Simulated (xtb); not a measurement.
**One shape, several levels: C2H7B2F (SMILES BC(F)BC)**

Wanted: a comparison of 3 runs (GFN2-xTB, GFN0-xTB, GFN1-xTB) of C2H7B2F. 

The results are computed with xtb 6.7.1.

3 further runs of the same task are left out: 3 set aside as unsound or not needed.

## 1. The structure to begin with

C2H7B2F has 12 atoms, charge 0, and is taken as a singlet. SMILES: `BC(F)BC`. The shape was relaxed beforehand at GFN2-xTB. This is one conformer, not always the lowest.

Bond lengths: B1–C2 1.565 Å, C2–F3 1.403 Å, C2–B4 1.582 Å, B4–C5 1.566 Å, B1–H6 1.166 Å, B1–H7 1.166 Å, C2–H8 1.099 Å, B4–H9 1.170 Å, C5–H10 1.090 Å, C5–H11 1.086 Å, C5–H12 1.089 Å. Some angles: B1–C2–F3 113.2°, B1–C2–B4 109.6°, F3–C2–B4 112.1°, C2–B4–C5 120.9°, B1–C2–H8 109.0°, F3–C2–H8 104.7°, B4–C2–H8 108.1°, C2–B1–H6 119.9°, C2–B1–H7 118.6°, C2–B4–H9 118.5°.

## 2. Energy and gradient at GFN2-xTB (run 1)

Contents of coord:

```
$coord
      2.833757707444     -0.614406654900      1.755555569777  b
     -0.024982179368     -1.369314447165      1.674032784761  c
     -1.046190177115     -1.847415156695      4.073890476729  f
     -1.570362409564      0.714240886064      0.188367900103  b
     -1.200240650795      1.091090069836     -2.724380359350  c
      3.783628543987     -0.109887574147      3.678843230376  h
      3.959335279055     -0.536096404295     -0.137099630342  h
     -0.220682216834     -3.166122738243      0.652598019878  h
     -2.979474488914      1.988237547503      1.319161115818  h
     -0.399525897268      2.955172610951     -3.083976343606  h
      0.020087788705     -0.290450905355     -3.627707241444  h
     -3.010050257610      1.081055624115     -3.705015937203  h
$end
```

Started as:

```bash
xtb --grad -c 0 --json -- coord | tee xtb.out
```

Standard output:

```text
* xtb version 6.7.1
[...]
          :  # basis functions                  27          :
[...]
          :  # electrons                        28          :
[...]
          :  Hamiltonian                  GFN2-xTB          :
[...]
          :  net charge                          0          :
          :  unpaired electrons                  0          :
[...]
   *** convergence criteria satisfied after 11 iterations ***
[...]
         ::                     SUMMARY                     ::
         :::::::::::::::::::::::::::::::::::::::::::::::::::::
         :: total energy             -15.020323579973 Eh    ::
         :: gradient norm              0.000533540361 Eh/a0 ::
         :: HOMO-LUMO gap              3.518079990044 eV    ::
         ::.................................................::
         :: SCC energy               -15.167191295766 Eh    ::
         :: -> isotropic ES            0.052706755106 Eh    ::
         :: -> anisotropic ES          0.004535073932 Eh    ::
         :: -> anisotropic XC         -0.001939711162 Eh    ::
         :: -> dispersion             -0.005238578615 Eh    ::
         :: repulsion energy           0.146867715793 Eh    ::
         :: add. restraining           0.000000000000 Eh    ::
         :: total charge               0.000000000000 e     ::
         :::::::::::::::::::::::::::::::::::::::::::::::::::::
[...]
        14        2.0000           -0.4018079             -10.9337 (HOMO)
        15                         -0.2725208              -7.4157 (LUMO)
[...]
          | TOTAL ENERGY              -15.020323579973 Eh   |
          | GRADIENT NORM               0.000533540361 Eh/α |
          | HOMO-LUMO GAP               3.518079990044 eV   |
           -------------------------------------------------
[...]
```

Standard error:

```text
normal termination of xtb
```

Run time: 0.029 s. Hardware: 1 thread of AMD EPYC 9R45 (Zen 5), shared host.

## 3. Energy and gradient at GFN0-xTB (run 2)

Contents of input.xyz:

```xyz
12

B      1.49956000    -0.32513000     0.92900000
C     -0.01322000    -0.72461000     0.88586000
F     -0.55362000    -0.97761000     2.15581000
B     -0.83100000     0.37796000     0.09968000
C     -0.63514000     0.57738000    -1.44168000
H      2.00221000    -0.05815000     1.94676000
H      2.09519000    -0.28369000    -0.07255000
H     -0.11678000    -1.67544000     0.34534000
H     -1.57667000     1.05213000     0.69807000
H     -0.21142000     1.56381000    -1.63197000
H      0.01063000    -0.15370000    -1.91970000
H     -1.59285000     0.57207000    -1.96061000
```

Started as:

```bash
xtb --grad --gfn 0 --uhf 0 -- input.xyz > run.log
```

Standard output:

```text
* xtb version 6.7.1
[...]
          :  # basis functions                  34          :
[...]
          :  # electrons                        28          :
[...]
 Zeroth order Hamiltonian       ...        0 min,  0.000 sec ( 14.949%)
[...]
         ::                     SUMMARY                     ::
         :::::::::::::::::::::::::::::::::::::::::::::::::::::
         :: total energy             -14.644769570362 Eh    ::
         :: gradient norm              0.029797886670 Eh/a0 ::
         :: HOMO-LUMO gap              4.287514954375 eV    ::
         ::.................................................::
         :: H0 energy                -14.725204198870 Eh    ::
         :: repulsion energy           0.172282196297 Eh    ::
         :: electrostat energy        -0.038592611090 Eh    ::
         :: -> Gsolv                   0.000000000000 Eh    ::
         ::    -> Gsasa                0.000000000000 Eh    ::
         ::    -> Gshift               0.000000000000 Eh    ::
         :: dispersion energy         -0.002576012961 Eh    ::
         :: short-range corr.         -0.050678943738 Eh    ::
         :: add. restraining           0.000000000000 Eh    ::
         :: total charge               0.000000000000 e     ::
         :::::::::::::::::::::::::::::::::::::::::::::::::::::
[...]
        14        2.0000           -0.4158283             -11.3153 (HOMO)
        15                         -0.2582650              -7.0277 (LUMO)
[...]
          | TOTAL ENERGY              -14.644769570362 Eh   |
          | GRADIENT NORM               0.029797886670 Eh/α |
          | HOMO-LUMO GAP               4.287514954375 eV   |
           -------------------------------------------------
[...]
```

Standard error:

```text
normal termination of xtb
```

It took 0.025 s on 1 thread of AMD EPYC 9R45 (Zen 5), shared host.

## 4. Energy and forces at GFN1-xTB (run 3)

Contents of xtb.inp:

```
$chrg 0
$spin 0
$end
```

Contents of start.xyz:

```xyz
12

B      1.49956    -0.32513     0.92900
C     -0.01322    -0.72461     0.88586
F     -0.55362    -0.97761     2.15581
B     -0.83100     0.37796     0.09968
C     -0.63514     0.57738    -1.44168
H      2.00221    -0.05815     1.94676
H      2.09519    -0.28369    -0.07255
H     -0.11678    -1.67544     0.34534
H     -1.57667     1.05213     0.69807
H     -0.21142     1.56381    -1.63197
H      0.01063    -0.15370    -1.91970
H     -1.59285     0.57207    -1.96061
```

Started as:

```bash
xtb start.xyz -I xtb.inp --json --grad --gfn 1 > run.log 2> xtb.err
```

Standard output:

```text
* xtb version 6.7.1
[...]
          :  # basis functions                  34          :
[...]
          :  # electrons                        28          :
[...]
          :  Hamiltonian                  GFN1-xTB          :
[...]
          :  net charge                          0          :
          :  unpaired electrons                  0          :
[...]
   *** convergence criteria satisfied after 9 iterations ***
[...]
         ::                     SUMMARY                     ::
         :::::::::::::::::::::::::::::::::::::::::::::::::::::
         :: total energy             -15.905997474697 Eh    ::
         :: gradient norm              0.023841476029 Eh/a0 ::
         :: HOMO-LUMO gap              3.800535339466 eV    ::
         ::.................................................::
         :: SCC energy               -16.061778017487 Eh    ::
         :: -> electrostatic           0.025901546327 Eh    ::
         :: repulsion energy           0.159122378233 Eh    ::
         :: dispersion energy         -0.003341835443 Eh    ::
         :: halogen bond corr.         0.000000000000 Eh    ::
         :: add. restraining           0.000000000000 Eh    ::
         :: total charge              -0.000000000000 e     ::
         :::::::::::::::::::::::::::::::::::::::::::::::::::::
[...]
        14        2.0000           -0.4410335             -12.0011 (HOMO)
        15                         -0.3013664              -8.2006 (LUMO)
[...]
          | TOTAL ENERGY              -15.905997474697 Eh   |
          | GRADIENT NORM               0.023841476029 Eh/α |
          | HOMO-LUMO GAP               3.800535339466 eV   |
           -------------------------------------------------
[...]
```

Standard error:

```text
normal termination of xtb
```

It took 0.025 s on 1 thread of AMD EPYC 9R45 (Zen 5), shared host.

## 5. The series

| run | level | energy (Eh) | dipole moment (D) | HOMO energy (eV) | LUMO energy (eV) | wall time |
| --- | --- | --- | --- | --- | --- | --- |
| 1 | GFN2-xTB | -15.020324 | 2.96 | -10.93 | -7.42 | 0.029 s |
| 2 | GFN0-xTB | -14.644770 | 2.82 | -11.32 | -7.03 | 0.025 s |
| 3 | GFN1-xTB | -15.905997 | 2.88 | -12.00 | -8.20 | 0.025 s |

## 6. Summary of results

| quantity | value |
| --- | --- |
| run 3: total energy | -15.90600 Eh |
| run 3: dipole moment | 2.88 D |
| run 3: HOMO energy | -12.00 eV |
| run 3: LUMO energy | -8.20 eV |
| run 3: HOMO–LUMO gap | 3.80 eV |
| run 3: dispersion energy | -8.77 kJ/mol |
| run 3: largest force on an atom | 0.687 eV/Å |

The dipole moment (its size) runs from 2.82 D (GFN0-xTB) to 2.96 D (GFN2-xTB). The HOMO–LUMO gap runs from 3.52 eV (GFN2-xTB) to 4.29 eV (GFN0-xTB). Force-field and semi-empirical energies have zeros of their own, so their totals don't compare. All runs together took 0.079 s, the longest 0.029 s.
